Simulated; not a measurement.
# KCd3: one candidate structure, part 3 of 3

Aim: relax KCd3 from this start, ReO3 type (Pm-3m, No. 221), and see where it ends.

DFT PBE, scalar-relativistic, plane waves, PAW. Earlier steps stand in the parts before.

### 4 Relaxing cell and atoms

File input.yaml:

```yaml
crystal:
  lattice:
    - [7.3362694344, 0.0, 0.0]
    - [0.0, 7.3362694344, 0.0]
    - [0.0, 0.0, 7.3362694344]
  atoms:
    - { symbol: K, position: [0.0, 0.0, 0.0] }
    - { symbol: Cd, position: [0.5, 0.0, 0.0] }
    - { symbol: Cd, position: [0.0, 0.5, 0.0] }
    - { symbol: Cd, position: [0.0, 0.0, 0.5] }
basis:
  ecutwfc: 420
kpoints:
  mp_grid: { grid: [6, 6, 6] }
hamiltonian:
  xc: pbe
scf:
  occupations: { method: gaussian, width: 0.1 }
output:
  forces: true
  stress: true
  eigenvalues: true
relax:
  adjacent_minimum: "off"
  f_tol: 0.01
  max_steps: 80
  cell: { stress_tol: 0.05 }
```

Command:

```
$ dft run input.yaml --threads 1 --pin off --max-ram 2560MiB --backend cpu --events-out ev --progress --plain --runs-dir out
```

Log, shortened:

```text
Warning: RAYON_NUM_THREADS=1 ignored (pool sized by the plan → 1); use --threads N
[...]
Pseudopotentials: kind: paw
Pseudopotential: K, paw, valence charge 9, recommended cutoff 420 eV (normal), K.paw
Pseudopotential: Cd, paw, valence charge 20, recommended cutoff 420 eV (normal), Cd.paw
Functional definition: PBE
[...]
Crystal: 4 atoms, lattice volume = 394.844 Å³
[...]
--- Relaxed structure (1 steps of the walk, 1 accepted, 1 SCFs on fresh bases) ---
  F+E_penalty+E_count = -26299.16109763 eV   max|allowed force component| = 4.927e-29 eV/Å   (the final SCF, on the basis selected at the relaxed cell)
  cell:  # Å, volume = 394.8443 Å³
    - [7.3362694344, 0.0, 0.0]
    - [0.0, 7.3362694344, 0.0]
    - [0.0, 0.0, 7.3362694344]
  atoms:
    - { symbol: K, position: [0.0, 0.0, 0.0] }
    - { symbol: Cd, position: [0.5, 0.0, 0.0] }
    - { symbol: Cd, position: [0.0, 0.5, 0.0] }
    - { symbol: Cd, position: [0.0, 0.0, 0.5] }
```

It took 30 s on 1 thread of Arm Neoverse V2, shared host; peak memory 0.62 GiB.

Step by step:

```csv
step,energy from step 1 (eV/cell),largest force component (eV/Å),pressure (GPa),volume (Å³)
1,0.0000,0.0000,0.03,394.84
2,0.0000,0.0000,0.03,394.84
```

Step 1 is the start. Step 2 repeats the geometry before it on a plane-wave basis chosen anew for that cell, so its energy need not be comparable with the rows above.

|  | before | after | change |
| --- | --- | --- | --- |
| a (Å) | 7.336 | 7.336 | 0.0 % |
| b (Å) | 7.336 | 7.336 | 0.0 % |
| c (Å) | 7.336 | 7.336 | 0.0 % |
| volume (Å³/atom) | 98.71 | 98.71 | 0.0 % |
| shortest distance (Å) | 3.668 | 3.668 | 0.0 % |
| space group (0.01 Å) | Pm-3m | Pm-3m | same |

The run keeps the 48 symmetry operations of the start, so it could not have lowered the symmetry.

### 5 Changed: scf.algorithm direct_min

input.yaml, as its differences from that of step 4:

```diff
@@ -18,10 +18,6 @@
   occupations: { method: gaussian, width: 0.1 }
+  algorithm: direct_min
 output:
   forces: true
+  eigenvalues: true
   stress: true
-  eigenvalues: true
-relax:
-  adjacent_minimum: "off"
-  f_tol: 0.01
-  max_steps: 80
-  cell: { stress_tol: 0.05 }
```

Command:

```
$ dft run input.yaml --threads 1 --pin off --max-ram 2560MiB --backend cpu --events-out ev --progress --plain --runs-dir out
```

Log, shortened:

```text
Warning: RAYON_NUM_THREADS=1 ignored (pool sized by the plan → 1); use --threads N
[...]
[... 4 set-up lines as earlier in the session ...]
[...]
Crystal: 4 atoms, lattice volume = 394.844 Å³
[...]
--- Forces (eV/Å), atoms counted from 1 ---
  atom   1  K     -0.00000000     0.00000000    -0.00000000
  atom   2  Cd    -0.00000000    -0.00000000     0.00000000
  atom   3  Cd     0.00000000    -0.00000000    -0.00000000
  atom   4  Cd     0.00000000     0.00000000     0.00000000
[...]
--- Stress (GPa, compression-positive) ---
        0.030366       0.000000       0.000000
       -0.000000       0.030366       0.000000
        0.000000      -0.000000       0.030366
  P = ⅓ Tr σ = 0.0304 GPa (0.304 kbar)
--- Band table (eV; the first three rows and the last of 20) ---
[...]
```

Wall time 50 s (1 thread of Arm Neoverse V2, shared host); peak memory 0.9 GiB.

| run | ending | energy change | pressure (GPa) | gap (eV) | force (eV/Å) | cycles | time |
| --- | --- | --- | --- | --- | --- | --- | --- |
| step 4 | converged | 0 | 0.0 | 0.00 | 0.00 | - | 30 s |
| variant | converged | 0.0 meV/atom | 0.0 | 0.00 | 0.00 | 5 | 50 s |

With the changed solver the energy agrees within 0.5 meV/atom.

### 6 Results

The summary covers parts 1 to 3. Changes of volume or cell count from the first structure of part 1.

Formation energies count from the elements, computed with the same settings in runs not shown here.

| quantity | value |
| --- | --- |
| cell | a = 7.336 Å, b = 7.336 Å, c = 7.336 Å, α = 90.00°, β = 90.00°, γ = 90.00° |
| space group | Pm-3m (No. 221) |
| volume | 98.71 Å³/atom |
| gap on the mesh | none (metal) |
| formation energy from the elements | +0.497 eV/atom |

In words: The space group stayed Pm-3m, and from the first guess the volume went from 33.65 to 98.71 Å³/atom. The formation energy of +0.50 eV/atom is positive, so the elements lie lower than this structure; another structure of the compound can lie lower.
